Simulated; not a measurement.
# CdHg5O6: what a guessed cell relaxes into

Where does this trial cell of CdHg5O6 go when cell and atoms are let free?

Method: DFT PBE, scalar-relativistic, plane waves, PAW.

1 further run of the same task is left out (it didn't finish).

**1. The system as given**

The structure is tetragonal, space group P4/mmm (No. 123). Conventional cell: a = 3.692 Å, b = 3.692 Å, c = 15.665 Å, α = 90.00°, β = 90.00°, γ = 90.00°. Cd (site symmetry 4/mmm) has 6 O at 2.61 Å as nearest neighbours. Hg (site symmetry 4/mmm) is surrounded by 6 O at 2.61 Å. Around Hg (site symmetry 4mm) lie 6 O at 2.61 Å. O (site symmetry 4mm) is surrounded by 6 Hg at 2.61 Å. O (site symmetry 4mm) has 5 Hg at 2.61 Å and 1 Cd at 2.61 Å as nearest neighbours. O (site symmetry 4/mmm) has 4 Cd at 2.61 Å and 2 Hg at 2.61 Å as nearest neighbours. O (site symmetry 4/mmm) has 6 Hg at 2.61 Å as nearest neighbours.

Coordinates:

```cif
data_structure
_symmetry_space_group_name_H-M 'P 1'
_symmetry_Int_Tables_number 1
_cell_length_a 3.6923
_cell_length_b 3.6923
_cell_length_c 15.6649
_cell_angle_alpha 90.000
_cell_angle_beta 90.000
_cell_angle_gamma 90.000
_cell_volume 213.56
loop_
_atom_site_label
_atom_site_type_symbol
_atom_site_fract_x
_atom_site_fract_y
_atom_site_fract_z
_atom_site_occupancy
Cd1 Cd 0.50000 0.50000 0.50000 1
Hg1 Hg 0.00000 0.00000 0.00000 1
Hg2 Hg 0.50000 0.50000 0.16667 1
Hg3 Hg 0.00000 0.00000 0.33333 1
Hg4 Hg 0.00000 0.00000 0.66667 1
Hg5 Hg 0.50000 0.50000 0.83333 1
O1 O 0.00000 0.00000 0.16667 1
O2 O 0.50000 0.50000 0.33333 1
O3 O 0.00000 0.00000 0.50000 1
O4 O 0.50000 0.50000 0.66667 1
O5 O 0.00000 0.00000 0.83333 1
O6 O 0.50000 0.50000 0.00000 1
```

The start is an ordering of an alloy on its end members' structure types: elements ordered on the sites of the CdO type, Cd/Hg on Cd (P4/mmm, No. 123).

**2. Probe: one point on a coarse mesh**

input.yaml

```yaml
crystal:
  lattice:
    - [3.69226244, 0.0, 0.0]
    - [0.0, 3.69226244, 0.0]
    - [0.0, 0.0, 15.66494285]
  atoms:
    - { symbol: Cd, position: [0.5, 0.5, 0.5] }
    - { symbol: Hg, position: [0.0, 0.0, 0.0] }
    - { symbol: Hg, position: [0.5, 0.5, 0.16666667] }
    - { symbol: Hg, position: [0.0, 0.0, 0.33333333] }
    - { symbol: Hg, position: [0.0, 0.0, 0.66666667] }
    - { symbol: Hg, position: [0.5, 0.5, 0.83333333] }
    - { symbol: O, position: [0.0, 0.0, 0.16666667] }
    - { symbol: O, position: [0.5, 0.5, 0.33333333] }
    - { symbol: O, position: [0.0, 0.0, 0.5] }
    - { symbol: O, position: [0.5, 0.5, 0.66666667] }
    - { symbol: O, position: [0.0, 0.0, 0.83333333] }
    - { symbol: O, position: [0.5, 0.5, 0.0] }
basis:
  ecutwfc: 420
kpoints:
  mp_grid: { grid: [6, 6, 1] }
hamiltonian:
  xc: pbe
scf:
  occupations: { method: gaussian, width: 0.1 }
  lower_state_search: "off"
output:
  forces: true
  stress: true
  eigenvalues: true
```

Started as:

```sh
> dft run input.yaml --threads 1 --pin off --max-ram 2560MiB --backend cpu --events-out ev --progress --plain --runs-dir out
```

What it wrote (excerpt; [...] marks lines left out):

```text
Warning: RAYON_NUM_THREADS=1 ignored (pool sized by the plan → 1); use --threads N
[...]
Pseudopotentials: kind: paw
Pseudopotential: Cd, paw, valence charge 20, recommended cutoff 420 eV (normal), Cd.paw
Pseudopotential: Hg, paw, valence charge 20, recommended cutoff 420 eV (normal), Hg.paw
Pseudopotential: O, paw, valence charge 6, recommended cutoff 420 eV (normal), O.paw
Functional definition: PBE
[...]
Crystal: 12 atoms, lattice volume = 213.557 Å³
Basis set: ecut = 420 eV, 4189 PW (Γ), exchange–correlation on 50×50×216 points (8 copies of the dense FFT grid, shifted against one another)
Bands: 94, of which v1, the nominal top of the filled ones, is band 78 counted from 1 (77 counted from 0)
[...]
Entropy (-TS):   -0.019904 eV (-1.659 meV/atom)
Fermi energy:    8.840043 eV
[...]
--- Forces (eV/Å), atoms counted from 1 ---
  atom   1  Cd     0.00000000    -0.00000000     0.00000000
  atom   2  Hg    -0.00000000     0.00000000     0.00000000
  atom   3  Hg     0.00000000     0.00000000     0.00946806
  atom   4  Hg     0.00000000     0.00000000     0.02594604
  atom   5  Hg     0.00000000     0.00000000    -0.02594604
  atom   6  Hg     0.00000000     0.00000000    -0.00946806
  atom   7  O      0.00000000     0.00000000     0.01016396
  atom   8  O      0.00000000     0.00000000     0.16278600
[...]
--- Stress (GPa, compression-positive) ---
      -13.501471       0.000000       0.000000
        0.000000     -13.501471       0.000000
        0.000000       0.000000     -13.242601
  P = ⅓ Tr σ = -13.4152 GPa (-134.152 kbar)
--- Band table (eV; the first three rows and the last of 10) ---
[...]
```

Run time: 4.8 s. Hardware: 1 thread of Intel Xeon 6975P-C (Granite Rapids), shared host; peak memory 0.54 GiB.

Read-out: pressure -13.4 GPa, largest force 0.16 eV/Å, gap on this mesh none (metal). A guess like this is first relaxed loosely on the coarse mesh.

(Continued in part 2 of 3.)
